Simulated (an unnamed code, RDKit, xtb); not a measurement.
# Isomers of C5H7F3O, a sample narrowed down, part 2 of 2

Which of a sample of isomers of C5H7F3O is the most stable in the gas at 298.15 K, and what are its properties? The sample is small against all isomers, and the most stable one of this formula need not be in it.

xtb, the unnamed code and PySCF; isolated molecules.

**9. Energies at the top level**

Each finalist gets a single point at CCSD(T)/def2-SVP + MP2/def2-TZVPP - MP2/def2-SVP.

c841a, CCSD(T)/def2-SVP:

input.yaml reads:

```yaml
crystal:
  periodic: [false, false, false]
  atoms:
    - symbol: C
      position_ang: [-1.826996, -1.087900, -1.487582]
    - symbol: C
      position_ang: [-1.945175, -0.625533, -0.056678]
    - symbol: C
      position_ang: [-0.788223, -1.037766, 0.855259]
    - symbol: C
      position_ang: [0.595789, -0.501771, 0.469507]
    - symbol: C
      position_ang: [0.715804, 1.002881, 0.468740]
    - symbol: F
      position_ang: [0.280867, 1.546484, 1.623674]
    - symbol: F
      position_ang: [-0.005861, 1.570693, -0.524967]
    - symbol: F
      position_ang: [1.989334, 1.392518, 0.297794]
    - symbol: O
      position_ang: [-0.932756, -1.771630, -1.921772]
    - symbol: H
      position_ang: [-2.664918, -0.753220, -2.155339]
    - symbol: H
      position_ang: [-2.898486, -1.038207, 0.324931]
    - symbol: H
      position_ang: [-2.099750, 0.467059, -0.072256]
    - symbol: H
      position_ang: [-1.020827, -0.725696, 1.885299]
    - symbol: H
      position_ang: [-0.719756, -2.136541, 0.864126]
    - symbol: H
      position_ang: [1.347254, -0.873067, 1.182807]
    - symbol: H
      position_ang: [0.884011, -0.856217, -0.529668]
basis:
  gaussian:
    orbitals: def2-SVP
total_charge: 0
correlation:
  method: ccsd_t
  frozen_orbitals: {C: 1, F: 1, H: 0, O: 1}
```

Command:

```console
dft run input.yaml --threads 4 --pin off --max-ram 7830MiB --events-out events.jsonl --progress --plain --runs-dir runs
```

Log (excerpt; [...] marks lines left out):

```text
Warning: RAYON_NUM_THREADS=4 ignored (pool sized by the plan → 4); use --threads N
Functional definition: HF
  name "HF"
[...]
1612 factors; integrals over basis functions are off by at most 1.2e-3 eV
[...]
mean field -15406.26388325 eV, -566.1697549687 hartree, gradient 1.8e-6 eV, S^2 0.000000; 0 other end points of the search recorded, 0 dependent functions left out
9 core orbitals not correlated: weight in the atoms' cores, before any rotation towards them, 1.000 or more for the frozen orbitals, at most 0.000 for the correlated occupied ones
reference -15406.26388325 eV, -566.1697549687 hartree; 27, 27 occupied and 125, 125 virtual orbitals, 1612 factors
second order -38.41106203 eV of doubles, -0.00000000 eV of singles
cycle   1  -38.82730991 eV  change   -4.2e-1 eV  update   1.4e-1
[...]
cycle   9  -39.95077197 eV  change   -3.3e-5 eV  update   2.5e-5
perturbative correction -1.06521290 eV, -0.0391458520 hartree
Total energy: -15447.27986812 eV, -567.6770646111 hartree
```

Run time: 80 s. Hardware: 4 threads of Arm Neoverse V1, shared host; peak memory 2 GiB.

**10. c841a at MP2/def2-TZVPP**

input.yaml reads:

```yaml
basis:
  gaussian: {orbitals: def2-TZVPP}
crystal:
  periodic: [false, false, false]
  atoms:
    - {symbol: C, position_ang: [-1.826996, -1.087900, -1.487582]}
    - {symbol: C, position_ang: [-1.945175, -0.625533, -0.056678]}
    - {symbol: C, position_ang: [-0.788223, -1.037766, 0.855259]}
    - {symbol: C, position_ang: [0.595789, -0.501771, 0.469507]}
    - {symbol: C, position_ang: [0.715804, 1.002881, 0.468740]}
    - {symbol: F, position_ang: [0.280867, 1.546484, 1.623674]}
    - {symbol: F, position_ang: [-0.005861, 1.570693, -0.524967]}
    - {symbol: F, position_ang: [1.989334, 1.392518, 0.297794]}
    - {symbol: O, position_ang: [-0.932756, -1.771630, -1.921772]}
    - {symbol: H, position_ang: [-2.664918, -0.753220, -2.155339]}
    - {symbol: H, position_ang: [-2.898486, -1.038207, 0.324931]}
    - {symbol: H, position_ang: [-2.099750, 0.467059, -0.072256]}
    - {symbol: H, position_ang: [-1.020827, -0.725696, 1.885299]}
    - {symbol: H, position_ang: [-0.719756, -2.136541, 0.864126]}
    - {symbol: H, position_ang: [1.347254, -0.873067, 1.182807]}
    - {symbol: H, position_ang: [0.884011, -0.856217, -0.529668]}
total_charge: 0
correlation: {method: mp2, frozen_orbitals: {C: 1, F: 1, H: 0, O: 1}}
```

Command:

```console
dft run input.yaml --threads 4 --pin off --max-ram 7830MiB --events-out events.jsonl --progress --plain --runs-dir runs
```

Log:

```text
Warning: RAYON_NUM_THREADS=4 ignored (pool sized by the plan → 4); use --threads N
Functional definition: HF
  name "HF"
  exchange = exact_x
  correlation = 0
2342 factors; integrals over basis functions are off by at most 1.1e-3 eV
mean field evaluation 1: about -15417.2472 eV, gradient 5.8e1 eV
mean field evaluation 2: about -15417.6361 eV, gradient 5.8e1 eV
mean field evaluation 4: about -15424.5611 eV, gradient 6.5e0 eV
mean field evaluation 8: about -15424.7018 eV, gradient 5.9e-1 eV
mean field evaluation 16: about -15424.7040 eV, gradient 5.3e-6 eV
mean field -15424.70400176 eV, -566.8474168246 hartree, gradient 5.3e-6 eV, S^2 0.000000; 0 other end points of the search recorded, 0 dependent functions left out
9 core orbitals not correlated: weight in the atoms' cores, before any rotation towards them, 1.000 or more for the frozen orbitals, at most 0.000 for the correlated occupied ones
reference -15424.70400176 eV, -566.8474168246 hartree; 27, 27 occupied and 341, 341 virtual orbitals, 2342 factors
second order -48.98197719 eV of doubles, -0.00000000 eV of singles
Total energy: -15473.68597895 eV, -568.6474712853 hartree
```

Run time: 13 s. Hardware: 4 threads of Arm Neoverse V1, shared host; peak memory 1.6 GiB.

**11. c239a at CCSD(T)/def2-SVP**

input.yaml reads:

```yaml
crystal:
  periodic: [false, false, false]
  atoms:
    - symbol: C
      position_ang: [-0.986555, -1.226905, -0.204520]
    - symbol: C
      position_ang: [-0.822867, 0.277992, 0.002910]
    - symbol: C
      position_ang: [0.010671, 0.948376, -1.100543]
    - symbol: C
      position_ang: [1.422199, 0.927194, -0.500112]
    - symbol: C
      position_ang: [1.128649, 1.105088, 0.990206]
    - symbol: F
      position_ang: [-1.668457, -1.469167, -1.341741]
    - symbol: F
      position_ang: [0.198545, -1.857062, -0.304398]
    - symbol: F
      position_ang: [-1.661277, -1.790077, 0.802761]
    - symbol: O
      position_ang: [-0.146422, 0.502602, 1.220635]
    - symbol: H
      position_ang: [-1.847502, 0.684514, 0.060722]
    - symbol: H
      position_ang: [-0.339812, 1.982790, -1.236896]
    - symbol: H
      position_ang: [-0.073057, 0.435286, -2.068257]
    - symbol: H
      position_ang: [1.901577, -0.044441, -0.685884]
    - symbol: H
      position_ang: [2.073279, 1.717212, -0.901250]
    - symbol: H
      position_ang: [1.081262, 2.176069, 1.264678]
    - symbol: H
      position_ang: [1.869458, 0.617593, 1.642446]
basis:
  gaussian:
    orbitals: def2-SVP
correlation:
  method: ccsd_t
  frozen_orbitals: {C: 1, F: 1, H: 0, O: 1}
```

Command:

```console
dft run input.yaml --threads 4 --pin off --max-ram 7830MiB --events-out events.jsonl --progress --plain --runs-dir runs
```

Log (excerpt; [...] marks lines left out):

```text
Warning: RAYON_NUM_THREADS=4 ignored (pool sized by the plan → 4); use --threads N
Functional definition: HF
  name "HF"
[...]
1609 factors; integrals over basis functions are off by at most 1.2e-3 eV
[...]
mean field -15406.03127935 eV, -566.1612069330 hartree, gradient 1.7e-6 eV, S^2 0.000000; 0 other end points of the search recorded, 0 dependent functions left out
9 core orbitals not correlated: weight in the atoms' cores, before any rotation towards them, 1.000 or more for the frozen orbitals, at most 0.000 for the correlated occupied ones
reference -15406.03127935 eV, -566.1612069330 hartree; 27, 27 occupied and 125, 125 virtual orbitals, 1609 factors
second order -38.38460085 eV of doubles, -0.00000000 eV of singles
cycle   1  -38.89690909 eV  change   -5.1e-1 eV  update   1.3e-1
[...]
cycle   9  -39.94742342 eV  change   -1.1e-5 eV  update   1.6e-5
perturbative correction -1.04219468 eV, -0.0382999480 hartree
Total energy: -15447.02089745 eV, -567.6675476145 hartree
```

Run time: 80 s. Hardware: 4 threads of Arm Neoverse V1, shared host; peak memory 2 GiB.

**12. The ranking**

Energies in kcal/mol from c841a; G adds the thermal terms to the CCSD(T)/def2-SVP + MP2/def2-TZVPP - MP2/def2-SVP energy. The columns left of the relaxed level are at the tight-binding geometries.

```tsv
label	SMILES	spin	GFN2-xTB	HF/STO-3G	r2SCAN-D4/def2-SVP	B3LYP-D3(BJ)/def2-SVP	HF/def2-SVP	MP2/def2-SVP	CCSD(T)/def2-SVP + MP2/def2-TZVPP - MP2/def2-SVP	G	share at equilibrium	T1
c841a	O=CCCCC(F)(F)F	singlet	0.0	0.0	0.0	0.0	0.0	0.0	0.0	0.0	100.0 %	0.012
c239a	FC(F)(F)[C@@H]1CCCO1	singlet	-13.2	-28.4	2.7	5.2	5.4	6.0	3.1	5.5	< 0.1 %	0.011
c685b	FC(F)(F)[C@@H]1CCOC1	singlet	-14.2	-28.6	3.2	5.9	6.5	6.6	3.2	5.8	< 0.1 %	0.011
c933a	FC(F)[C@@H]1CO[C@H](F)C1	singlet	-16.1	-19.9	7.4	8.4	9.2	10.7	5.1	7.6	< 0.1 %	0.011
c211d	FC(F)[C@@H]1CO[C@@H](F)C1	singlet	-14.7	-19.7	8.1	9.4	9.3	11.3	5.6	7.8	< 0.1 %	0.011
```

Lowest found: c841a, `O=CCCCC(F)(F)F`, a singlet. Bond lengths: C1–C2 1.508 Å, C2–C3 1.530 Å, C3–C4 1.533 Å, C4–C5 1.509 Å, C5–F6 1.349 Å, C5–F7 1.353 Å, C5–F8 1.343 Å, C1–O9 1.207 Å, C1–H10 1.123 Å, C2–H11 1.107 Å, C2–H12 1.104 Å, C3–H13 1.101 Å, C3–H14 1.101 Å, C4–H15 1.101 Å, C4–H16 1.099 Å. Some angles: C1–C2–C3 115.1°, C2–C1–O9 125.0°, C2–C3–C4 116.0°, C3–C4–C5 114.9°, C4–C5–F6 112.1°, C4–C5–F7 112.1°, C4–C5–F8 111.4°, F6–C5–F7 106.7°, F6–C5–F8 107.3°, F7–C5–F8 106.9°.

```xyz
16

C    -1.8270   -1.0879   -1.4876
C    -1.9452   -0.6255   -0.0567
C    -0.7882   -1.0378    0.8553
C     0.5958   -0.5018    0.4695
C     0.7158    1.0029    0.4687
F     0.2809    1.5465    1.6237
F    -0.0059    1.5707   -0.5250
F     1.9893    1.3925    0.2978
O    -0.9328   -1.7716   -1.9218
H    -2.6649   -0.7532   -2.1553
H    -2.8985   -1.0382    0.3249
H    -2.0997    0.4671   -0.0723
H    -1.0208   -0.7257    1.8853
H    -0.7198   -2.1365    0.8641
H     1.3473   -0.8731    1.1828
H     0.8840   -0.8562   -0.5297
```

**13. Results**

The summary covers parts 1 to 2.

| quantity | value |
| --- | --- |
| lowest structure found | O=CCCCC(F)(F)F, singlet |
| next finalist | FC(F)(F)[C@@H]1CCCO1, singlet, 5.5 kcal/mol higher in G |
| share at equilibrium, among the finalists | 100.0 % |
| funnel | 38 starts, 36 minima at GFN2-xTB, 18 screening runs, 6 relaxed, 5 ranked |

In words: The search ends on `O=CCCCC(F)(F)F`. The margin of 5.5 kcal/mol over the next finalist is beyond the usual error of the last level; it says nothing of structures that weren't ranked. r2SCAN-D4/def2-SVP, B3LYP-D3(BJ)/def2-SVP, HF/def2-SVP and MP2/def2-SVP already put its bonding pattern lowest among the structures in one piece; GFN2-xTB favours the singlet FC(F)[C@@H]1CO[C@H](F)C1; HF/STO-3G favours the singlet FC(F)(F)[C@@H]1CCOC1 (c685a, not a finalist). 11 minima inside the window were never screened. The search is not exhaustive (a finite list of starts, one conformer a finalist), so a lower isomer can't be ruled out. Only 14 drawn patterns were tried, so whole families of isomers are missing, and the result ranks this sample alone.
